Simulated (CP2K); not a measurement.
# CH4BFOZn (SMILES CB[O][Zn][F]), run twice

Aim: energy and forces of CH4BFOZn at GFN2-xTB.

The calculation is run with CP2K 2026.2.

2 further runs of the same task are left out: 2 set aside as unsound or not needed.

### Step 1. The molecule

CH4BFOZn: 9 atoms, total charge 0, spin state singlet. As SMILES, `CB[O][Zn][F]`. Geometry: a GFN2-xTB relaxation, a rough one for these elements and not checked as a minimum. This is one conformer, not always the lowest.

Bond lengths: C1–B2 1.602 Å, B2–O3 1.308 Å, O3–Zn4 1.757 Å, Zn4–F5 1.715 Å, C1–H6 1.087 Å, C1–H7 1.084 Å, C1–H8 1.087 Å, B2–H9 1.179 Å. Some angles: C1–B2–O3 115.0°, B2–O3–Zn4 144.6°, O3–Zn4–F5 123.4°, C1–B2–H9 119.3°, O3–B2–H9 125.7°, B2–C1–H6 109.5°, B2–C1–H7 112.4°, B2–C1–H8 109.4°, H6–C1–H7 108.9°, H6–C1–H8 107.7°.

### Step 2. The input as first written

Input file molecule.inp:

```
&FORCE_EVAL
   METHOD QS
   &DFT
      CHARGE 1
      MULTIPLICITY 1
      &QS
         METHOD XTB
         EPS_DEFAULT 1.0E-10
         &XTB
            GFN_TYPE TBLITE
            &TBLITE
               METHOD GFN2
            &END
            CHECK_ATOMIC_CHARGES F
         &END
      &END
      &POISSON
         PERIODIC NONE
         POISSON_SOLVER ANALYTIC
      &END
      &SCF
         SCF_GUESS ATOMIC
         EPS_SCF 1.0E-07
         MAX_SCF 150
         ADDED_MOS 4
         &DIAGONALIZATION
            ALGORITHM STANDARD
         &END
         &MIXING
            METHOD DIRECT_P_MIXING
            ALPHA 0.4
         &END
         &SMEAR ON
            METHOD FERMI_DIRAC
            ELECTRONIC_TEMPERATURE [K] 300
         &END
      &END
      &PRINT
         &MOMENTS
            PERIODIC F
            REFERENCE COM
            MAX_MOMENT 1
         &END
         &MO ON
            ENERGIES T
            OCCUPATION_NUMBERS T
            NDIGITS 6
            &EACH
               QS_SCF 0
            &END
            ADD_LAST NUMERIC
         &END
         &HIRSHFELD OFF
         &END
      &END
   &END
   &SUBSYS
      &CELL
         ABC [angstrom] 17.9 21.6 19.7
         PERIODIC NONE
      &END
      &COORD
         C      8.714760     8.754495    10.243155
         B      9.349560    10.164235    10.663095
         O      9.186180    11.125355     9.791315
         Zn     9.516150    12.816225     9.445955
         F      9.018460    13.599105     8.004075
         H      7.989060     8.445825    10.991825
         H      8.225920     8.792725     9.276285
         H      9.497660     8.000895    10.210975
         H      9.910940    10.259495    11.695925
      &END
   &END
   &PRINT
      &FORCES ON
      &END
   &END
&END

&GLOBAL
   PROJECT molecule
   RUN_TYPE ENERGY_FORCE
   PRINT_LEVEL MEDIUM
&END
```

Started as:

```sh
$ OMP_NUM_THREADS=1 cp2k.psmp -i molecule.inp -o molecule.out
```

Log:

```text
CP2K| version string:                                       CP2K version 2026.2
[...]
 GLOBAL| Method name                                                        CP2K
[...]
 GLOBAL| Run type                                                   ENERGY_FORCE
[...]
                             - Atoms:                                          9
[...]
                             - Spherical basis functions:                     24
[...]
 Number of electrons:                                                         25
[...]
  *** SCF run converged in    38 steps ***
[...]
  Fermi energy:                                                -0.64426899966768
[...]
 TB_DIPOLE| Moment [Debye]         -0.00939776      -8.89454624       5.15573345
 TB_DIPOLE| Derivative [a.u.]       0.00000000       0.00000000       0.00000000
[...]
 ENERGY| Total FORCE_EVAL ( QS ) energy [hartree]            -14.300575196934970
 FORCES| Atomic forces [hartree/bohr]
 FORCES|   Atom     x               y               z               |f|
 FORCES|      1 -2.46779430E-03 -1.57812567E-02  4.51980140E-03   1.66002011E-02
 FORCES|      2 -8.94860060E-03  3.77669914E-02 -3.91611068E-02   5.51363344E-02
 FORCES|      3  8.39636718E-03 -3.16407737E-02  3.45191284E-02   4.75731833E-02
 FORCES|      4 -2.79925181E-03  1.04216459E-02 -1.15709677E-02   1.58219407E-02
 FORCES|      5  2.47147118E-03 -3.04906020E-03  6.68147271E-03   7.74900093E-03
 FORCES|      6 -5.62560014E-04  1.41682995E-03  3.91633955E-03   4.20257021E-03
 FORCES|      7  4.35576263E-04  7.24053345E-03 -3.24181459E-03   7.94508736E-03
 FORCES|      8  3.98845429E-03 -3.73995858E-05  1.62441648E-03   4.30672675E-03
 FORCES|      9 -5.13662189E-04 -6.33751048E-03  2.71273052E-03   6.91279934E-03
 FORCES| Sum    -7.52436308E-17  1.34441069E-16  3.77302356E-17
 FORCES| Total atomic force                                       1.58617703E-16
[...]
```

Wall time 0.99 s (1 thread of Intel Xeon 6975P-C (Granite Rapids), shared host); peak memory 0.19 GiB.

### Step 3. Reading the log

It ran to the end. The result can't be trusted all the same.

The fault: the electron count doesn't fit the spin or reference typed: an even count needs an odd multiplicity, an odd count an even one. To mend it: charge 0 in place of 1. That is the species meant; for the charge typed, the multiplicity would have to change.

### Step 4. Try two

Input file job.inp:

```
&GLOBAL
  PROJECT_NAME job
  RUN_TYPE ENERGY_FORCE
  PRINT_LEVEL MEDIUM
&END
&FORCE_EVAL
  METHOD Quickstep
  &DFT
    CHARGE 0
    MULTIPLICITY 1
    &QS
      METHOD XTB
      EPS_DEFAULT 1.0E-10
      &XTB
        GFN_TYPE TBLITE
        &TBLITE
          METHOD GFN2
        &END
        CHECK_ATOMIC_CHARGES F
      &END
    &END
    &POISSON
      PERIODIC NONE
      POISSON_SOLVER ANALYTIC
    &END
    &SCF
      SCF_GUESS CORE
      EPS_SCF 1.0E-07
      MAX_SCF 84
      ADDED_MOS 4
      &DIAGONALIZATION
        ALGORITHM STANDARD
      &END
      &MIXING
        METHOD DIRECT_P_MIXING
        ALPHA 0.4
      &END
      &SMEAR ON
        METHOD FERMI_DIRAC
        ELECTRONIC_TEMPERATURE [K] 300
      &END
    &END
    &PRINT
      &MOMENTS
        PERIODIC F
        REFERENCE COM
        MAX_MOMENT 1
      &END
      &MO ON
        ENERGIES T
        OCCUPATION_NUMBERS T
        NDIGITS 6
        &EACH
          QS_SCF 0
        &END
        ADD_LAST NUMERIC
      &END
      &HIRSHFELD OFF
      &END
    &END
  &END
  &SUBSYS
    &CELL
      ABC [angstrom] 17.9 21.6 19.7
      PERIODIC NONE
    &END
    &COORD
      C      8.714760     8.754495    10.243155
      B      9.349560    10.164235    10.663095
      O      9.186180    11.125355     9.791315
      Zn     9.516150    12.816225     9.445955
      F      9.018460    13.599105     8.004075
      H      7.989060     8.445825    10.991825
      H      8.225920     8.792725     9.276285
      H      9.497660     8.000895    10.210975
      H      9.910940    10.259495    11.695925
    &END
  &END
  &PRINT
    &FORCES ON
    &END
  &END
&END
```

Started as:

```sh
$ OMP_NUM_THREADS=1 cp2k.psmp -i job.inp > job.out 2>&1
```

Log:

```text
CP2K| version string:                                       CP2K version 2026.2
[...]
 GLOBAL| Method name                                                        CP2K
[...]
 GLOBAL| Run type                                                   ENERGY_FORCE
[...]
                             - Atoms:                                          9
[...]
                             - Spherical basis functions:                     24
[...]
 Number of electrons:                                                         26
[...]
  *** SCF run converged in    26 steps ***
[...]
  Fermi energy:                                                -0.37461386416010
[...]
 TB_DIPOLE| Moment [Debye]          0.66929531      -2.16803198       2.58111796
 TB_DIPOLE| Derivative [a.u.]       0.00000000       0.00000000       0.00000000
[...]
 ENERGY| Total FORCE_EVAL ( QS ) energy [hartree]            -14.828188429827946
 FORCES| Atomic forces [hartree/bohr]
 FORCES|   Atom     x               y               z               |f|
 FORCES|      1 -6.70274511E-05 -2.87042776E-04  2.74237139E-04   4.02606809E-04
 FORCES|      2  2.09846476E-05  5.16994051E-06  9.81850441E-06   2.37378758E-05
 FORCES|      3  7.44610072E-06 -1.43344501E-04  4.12557886E-05   1.49349023E-04
 FORCES|      4  3.20338930E-05  2.69796276E-05  5.62493012E-05   7.01288421E-05
 FORCES|      5 -2.55059421E-05  5.06054089E-05 -5.27083332E-05   7.73926927E-05
 FORCES|      6  5.26754659E-04  1.26768964E-04 -4.31868596E-04   6.92857363E-04
 FORCES|      7 -4.47057142E-05 -7.98129092E-05 -2.67331371E-07   9.14809971E-05
 FORCES|      8 -4.19512963E-04  2.89407246E-04  1.16112134E-04   5.22713792E-04
 FORCES|      9 -3.04672297E-05  1.12689988E-05 -1.28286061E-05   3.49258580E-05
 FORCES| Sum     1.22738462E-16  2.99409206E-17 -1.11903217E-16
 FORCES| Total atomic force                                       1.68770610E-16
[...]
```

Run time: 0.97 s. Hardware: 1 thread of Intel Xeon 6975P-C (Granite Rapids), shared host; peak memory 0.19 GiB.

### Step 5. Results

Level: GFN2-xTB.

| quantity | value |
| --- | --- |
| total energy | -14.82819 Eh |
| dipole moment (from atomic charges alone) | 3.44 D |
| HOMO energy | -11.28 eV |
| LUMO energy | -9.30 eV |
| HOMO–LUMO gap | 1.98 eV |
| largest force on an atom | 0.036 eV/Å |

What this shows: The dipole comes from point charges on the atoms alone, without atomic dipoles, so it is partial.
